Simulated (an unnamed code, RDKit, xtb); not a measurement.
**Isomers of C2H3BrO, a sample narrowed down**

A sample of isomers of C2H3BrO is drawn. Aim: find which of them has the lowest free energy at 298.15 K, then its properties. The sample is small against all isomers, and the most stable one of this formula need not be in it.

The funnel: GFN2-xTB relaxations, single points with a density functional, relaxations at PBE-D3(BJ)/def2-SVP, harmonic vibrations, and a last energy at a higher level. All values are calculated.

**1. Candidates**

Isomers were taken from a list of plausible structures; this is a sample, not all of them. That gives 3 candidates.

| label | SMILES | spin |
| --- | --- | --- |
| c293 | O/C=C/Br | singlet |
| c363 | C=C(O)Br | singlet |
| c589 | O/C=C\Br | singlet |

Candidates are built by distance geometry, with a force field where one applies, in up to four conformers (letters a to d).

**2. First filter: tight binding**

All 3 starts are relaxed the same way. One of them, c589a (taken from a list of positional isomers, embedded by distance geometry and MMFF94), in full:

start.xyz reads:

```xyz
7
c589a
C     -0.491931     1.409801     0.182979
C     -1.033902     0.704216    -0.757074
Br    -0.040657    -0.211135    -2.081430
O      0.857912     1.730945     0.342940
H      1.329788     1.201977    -0.367307
H     -1.066586     1.946110     0.989789
H     -2.063533     0.515257    -0.815887
```

The run is started by

```sh
xtb start.xyz --gfn 2 --opt
```

Output (excerpt; [...] marks lines left out):

```text
* xtb version 6.7.1
[...]
          :  # basis functions                  25          :
[...]
          :  # electrons                        24          :
[...]
          :  Hamiltonian                  GFN2-xTB          :
[...]
          :  net charge                          0          :
          :  unpaired electrons                  0          :
[...]
   *** convergence criteria satisfied after 13 iterations ***
[...]
   *** GEOMETRY OPTIMIZATION CONVERGED AFTER 7 ITERATIONS ***
[...]
   *** convergence criteria satisfied after 3 iterations ***
[...]
         ::                     SUMMARY                     ::
         :::::::::::::::::::::::::::::::::::::::::::::::::::::
         :: total energy             -13.927068889007 Eh    ::
         :: gradient norm              0.000331838426 Eh/a0 ::
         :: HOMO-LUMO gap              4.511457298099 eV    ::
         ::.................................................::
         :: SCC energy               -14.048876447375 Eh    ::
         :: -> isotropic ES            0.020822384476 Eh    ::
         :: -> anisotropic ES          0.002211516490 Eh    ::
         :: -> anisotropic XC          0.000765897293 Eh    ::
         :: -> dispersion             -0.003558305357 Eh    ::
         :: repulsion energy           0.121807558369 Eh    ::
         :: add. restraining           0.000000000000 Eh    ::
         :: total charge              -0.000000000000 e     ::
         :::::::::::::::::::::::::::::::::::::::::::::::::::::
[...]
        12        2.0000           -0.3959386             -10.7740 (HOMO)
        13                         -0.2301456              -6.2626 (LUMO)
[...]
     #   Z          covCN         q      C6AA      α(0)
     1   6 C        2.849     0.104    25.699     8.308
     2   6 C        2.825    -0.023    28.566     8.758
     3  35 Br       1.006    -0.180   190.023    22.226
     4   8 O        1.659    -0.352    19.950     6.030
     5   1 H        0.804     0.323     0.657     1.273
     6   1 H        0.925     0.069     2.098     2.265
     7   1 H        0.927     0.060     2.193     2.316
[...]
     #   Z sym  total        # sym  WBO       # sym  WBO       # sym  WBO
 ---------------------------------------------------------------------------
     1   6 C    3.949 --     2 C    1.799     4 O    1.136     6 H    0.945
     2   6 C    3.906 --     1 C    1.799     3 Br   0.989     7 H    0.966
                             4 O    0.145
     3  35 Br   1.131 --     2 C    0.989
     4   8 O    2.186 --     1 C    1.136     5 H    0.864     2 C    0.145
     5   1 H    0.896 --     4 O    0.864
     6   1 H    0.995 --     1 C    0.945
     7   1 H    0.996 --     2 C    0.966
 ---------------------------------------------------------------------------
[...]
molecular dipole:
                 x           y           z       tot (Debye)
 q only:       -0.168       0.251       0.365
   full:       -0.560       0.294       0.482       2.021
molecular quadrupole (traceless):
[...]
          | TOTAL ENERGY              -13.927068889007 Eh   |
          | GRADIENT NORM               0.000331838426 Eh/α |
          | HOMO-LUMO GAP               4.511457298099 eV   |
           -------------------------------------------------
[...]
```

Hardware: 2 threads of Intel Xeon at 2.50GHz (Skylake/Cascade Lake), shared host.

**3. Distinct minima at GFN2-xTB**

3 of the 3 relaxations converged. 3 distinct structures remain:

```csv
label,start,SMILES after,spin,energy (kcal/mol)
c589a,drawn,O/C=C\Br,singlet,0.0
c363a,drawn,C=C(O)Br,singlet,1.4
c293a,drawn,O/C=C/Br,singlet,3.4
```

**4. Single points on the low minima**

A choice of the minima (the low ones first, few conformers of a pattern, up to a cap) and the lowest that fell apart get a single point at r2SCAN-D4/def2-SVP on the tight-binding geometry, and one at HF/STO-3G for comparison. Some singlets are also tried as triplets at the same geometry (label ending in t). The first, c589a:

input.yaml reads:

```yaml
crystal:
  periodic: [false, false, false]
  atoms:
    - symbol: C
      position_ang: [-0.467265, 1.440058, 0.193912]
    - symbol: C
      position_ang: [-1.044693, 0.687829, -0.734348]
    - symbol: Br
      position_ang: [-0.009161, -0.189778, -2.073846]
    - symbol: O
      position_ang: [0.840877, 1.683734, 0.329140]
    - symbol: H
      position_ang: [1.335185, 1.220670, -0.367165]
    - symbol: H
      position_ang: [-1.061725, 1.934555, 0.949717]
    - symbol: H
      position_ang: [-2.102127, 0.520103, -0.803400]
basis:
  gaussian: {orbitals: def2-SVP}
magnetization: {spin_polarized: false}
hamiltonian: {xc: r2scan, dispersion: d4}
scf: {lower_state_search: off}
output: {orbitals: {seedname: orbitals}}
```

The run is started by

```sh
dft run input.yaml --threads 2 --pin off --max-ram 5220MiB --events-out events.jsonl --progress --plain --runs-dir runs
```

Output (excerpt; [...] marks lines left out):

```text
Warning: RAYON_NUM_THREADS=2 ignored (pool sized by the plan → 2); use --threads N
Functional definition: r2SCAN
  name "r2SCAN"
[...]
978 factors; their error is unknown
[...]
mean field -74201.35591145 eV, -2726.8495342602 hartree, gradient 6.6e-6 eV, S^2 0.000000; 0 other end points of the search recorded, 0 dependent functions left out
reference -74201.35591836 eV, -2726.8495345142 hartree; 29, 29 occupied and 60, 60 virtual orbitals, 978 factors
Total energy: -74201.38669364 eV, -2726.8506654849 hartree
Checks for a lower state left out: stability, starts, cluster_reference, orbital_swaps, neighbouring_geometries, increment
```

Run time: 3.6 s. Hardware: 2 threads of Intel Xeon at 2.50GHz (Skylake/Cascade Lake), shared host; peak memory 0.12 GiB.

Relative energies in kcal/mol, each column from its lowest structure that stays in one piece:

| label | SMILES | spin | GFN2-xTB | HF/STO-3G | r2SCAN-D4/def2-SVP |
| --- | --- | --- | --- | --- | --- |
| c589a | O/C=C\Br | singlet | 0.0 | 0.0 | 0.0 |
| c363a | C=C(O)Br | singlet | 1.4 | 0.8 | 3.6 |
| c293a | O/C=C/Br | singlet | 3.4 | 3.4 | 6.2 |
| c589at | O/C=C\Br | triplet | – | – | 95.6 |
| c363at | C=C(O)Br | triplet | – | – | 100.4 |

**5. Refinement at PBE-D3(BJ)/def2-SVP**

3 candidates are relaxed at PBE-D3(BJ)/def2-SVP (chosen among the lowest in one piece). The first, c589a:

input.yaml reads:

```yaml
crystal:
  periodic: [false, false, false]
  atoms:
    - {symbol: C, position_ang: [-0.467265, 1.440058, 0.193912]}
    - {symbol: C, position_ang: [-1.044693, 0.687829, -0.734348]}
    - {symbol: Br, position_ang: [-0.009161, -0.189778, -2.073846]}
    - {symbol: O, position_ang: [0.840877, 1.683734, 0.329140]}
    - {symbol: H, position_ang: [1.335185, 1.220670, -0.367165]}
    - {symbol: H, position_ang: [-1.061725, 1.934555, 0.949717]}
    - {symbol: H, position_ang: [-2.102127, 0.520103, -0.803400]}
basis:
  gaussian:
    orbitals: def2-SVP
magnetization:
  spin_polarized: false
hamiltonian:
  xc: pbe
  dispersion: d3bj
scf:
  lower_state_search: "off"
relax:
  f_tol: 0.003
```

The run is started by

```sh
dft run input.yaml --threads 2 --pin off --max-ram 5220MiB --events-out events.jsonl --progress --plain --runs-dir runs
```

Output (excerpt; [...] marks lines left out):

```text
Warning: RAYON_NUM_THREADS=2 ignored (pool sized by the plan → 2); use --threads N
[...]
Functional definition: PBE
  name "PBE"
[...]
978 factors; their error is unknown
[...]
mean field -74188.54453281 eV, -2726.3787247792 hartree, gradient 7.7e-6 eV, S^2 0.000000; 0 other end points of the search recorded, 0 dependent functions left out
[...]
reference -74188.54456020 eV, -2726.3787257858 hartree; 29, 29 occupied and 60, 60 virtual orbitals, 978 factors
relax step   1: F+E_penalty+E_count = -74188.68490872 eV  Δ(F+E_penalty+E_count) = +0.000e0 eV  max|allowed force component| = 9.486e-1 eV/Å  Δτ_max = 0.0000 Å  (17 SCF iters, accepted)
[...]
relax step   6: F+E_penalty+E_count = -74188.73094994 eV  Δ(F+E_penalty+E_count) = -5.390e-5 eV  max|allowed force component| = 3.055e-3 eV/Å  Δτ_max = 0.0023 Å  (14 SCF iters, accepted)
[...]
relax step   7: F+E_penalty+E_count = -74188.73095001 eV  Δ(F+E_penalty+E_count) = -7.694e-8 eV  max|allowed force component| = 1.617e-3 eV/Å  Δτ_max = 0.0001 Å  (9 SCF iters, accepted)
Total energy: -74188.73097741 eV, -2726.3855764920 hartree
Atom 0 at    -0.456586     1.445411     0.200329 Å, force    -0.001617    -0.000400    -0.000075 eV/Å
Atom 1 at    -1.048944     0.681202    -0.743084 Å, force    -0.000054     0.000729     0.000794 eV/Å
Atom 2 at     0.017556    -0.179769    -2.063252 Å, force    -0.001014     0.000379     0.000833 eV/Å
Atom 3 at     0.859047     1.689109     0.334126 Å, force     0.001109    -0.000064    -0.000365 eV/Å
Atom 4 at     1.316369     1.202475    -0.390308 Å, force    -0.000075     0.000359     0.000412 eV/Å
Atom 5 at    -1.067233     1.947890     0.968941 Å, force     0.000586    -0.000661    -0.000886 eV/Å
Atom 6 at    -2.129118     0.510852    -0.812742 Å, force     0.001065    -0.000342    -0.000714 eV/Å
Dipole moment:    -0.087817     0.019222     0.038988 e Å
Checks for a lower state left out: stability, starts, cluster_reference, orbital_swaps, neighbouring_geometries, increment
```

Run time: 15 s. Hardware: 2 threads of Intel Xeon at 2.50GHz (Skylake/Cascade Lake), shared host; peak memory 0.13 GiB.

Energy change by step (eV): 0.0000, -0.0406, -0.0456, -0.0459, -0.0460, -0.0460, -0.0460.

After the run. Bond lengths: C1–C2 1.351 Å, C2–Br3 1.903 Å, C1–O4 1.345 Å, O4–H5 0.985 Å, C1–H6 1.103 Å, C2–H7 1.096 Å. Angles: C1–C2–Br3 119.6°, C2–C1–O4 126.9°, C1–C2–H7 124.4°, Br3–C2–H7 116.0°, C2–C1–H6 120.1°, O4–C1–H6 112.9°, C1–O4–H5 106.9°.

**6. Ranking at PBE-D3(BJ)/def2-SVP**

```
label     spin  r2SCAN-D4/def2-SVP (kcal/mol)  PBE-D3(BJ)/def2-SVP, relaxed (kcal/mol)  time
c589a  singlet                            0.0                                      0.0  15 s
c363a  singlet                            3.6                                      4.0  18 s
c293a  singlet                            6.2                                      6.4  14 s
```

c589a: Bond lengths: C1–C2 1.351 Å, C2–Br3 1.903 Å, C1–O4 1.345 Å, O4–H5 0.985 Å, C1–H6 1.103 Å, C2–H7 1.096 Å. Angles: C1–C2–Br3 119.6°, C2–C1–O4 126.9°, C1–C2–H7 124.4°, Br3–C2–H7 116.0°, C2–C1–H6 120.1°, O4–C1–H6 112.9°, C1–O4–H5 106.9°.

c363a: Bond lengths: C1–C2 1.348 Å, C2–Br3 1.901 Å, C2–O4 1.350 Å, C1–H5 1.102 Å, C1–H6 1.096 Å, O4–H7 0.979 Å. Angles: C1–C2–Br3 121.7°, C1–C2–O4 128.0°, Br3–C2–O4 110.3°, C2–C1–H5 120.0°, C2–C1–H6 121.2°, C2–O4–H7 107.7°, H5–C1–H6 118.7°.

c293a: Bond lengths: C1–C2 1.348 Å, C2–Br3 1.889 Å, C1–O4 1.361 Å, O4–H5 0.972 Å, C1–H6 1.105 Å, C2–H7 1.099 Å. Angles: C1–C2–Br3 121.6°, C2–C1–O4 121.6°, C1–C2–H7 123.0°, Br3–C2–H7 115.5°, C2–C1–H6 120.8°, O4–C1–H6 117.6°, C1–O4–H5 108.5°.

(Continued in part 2 of 2.)
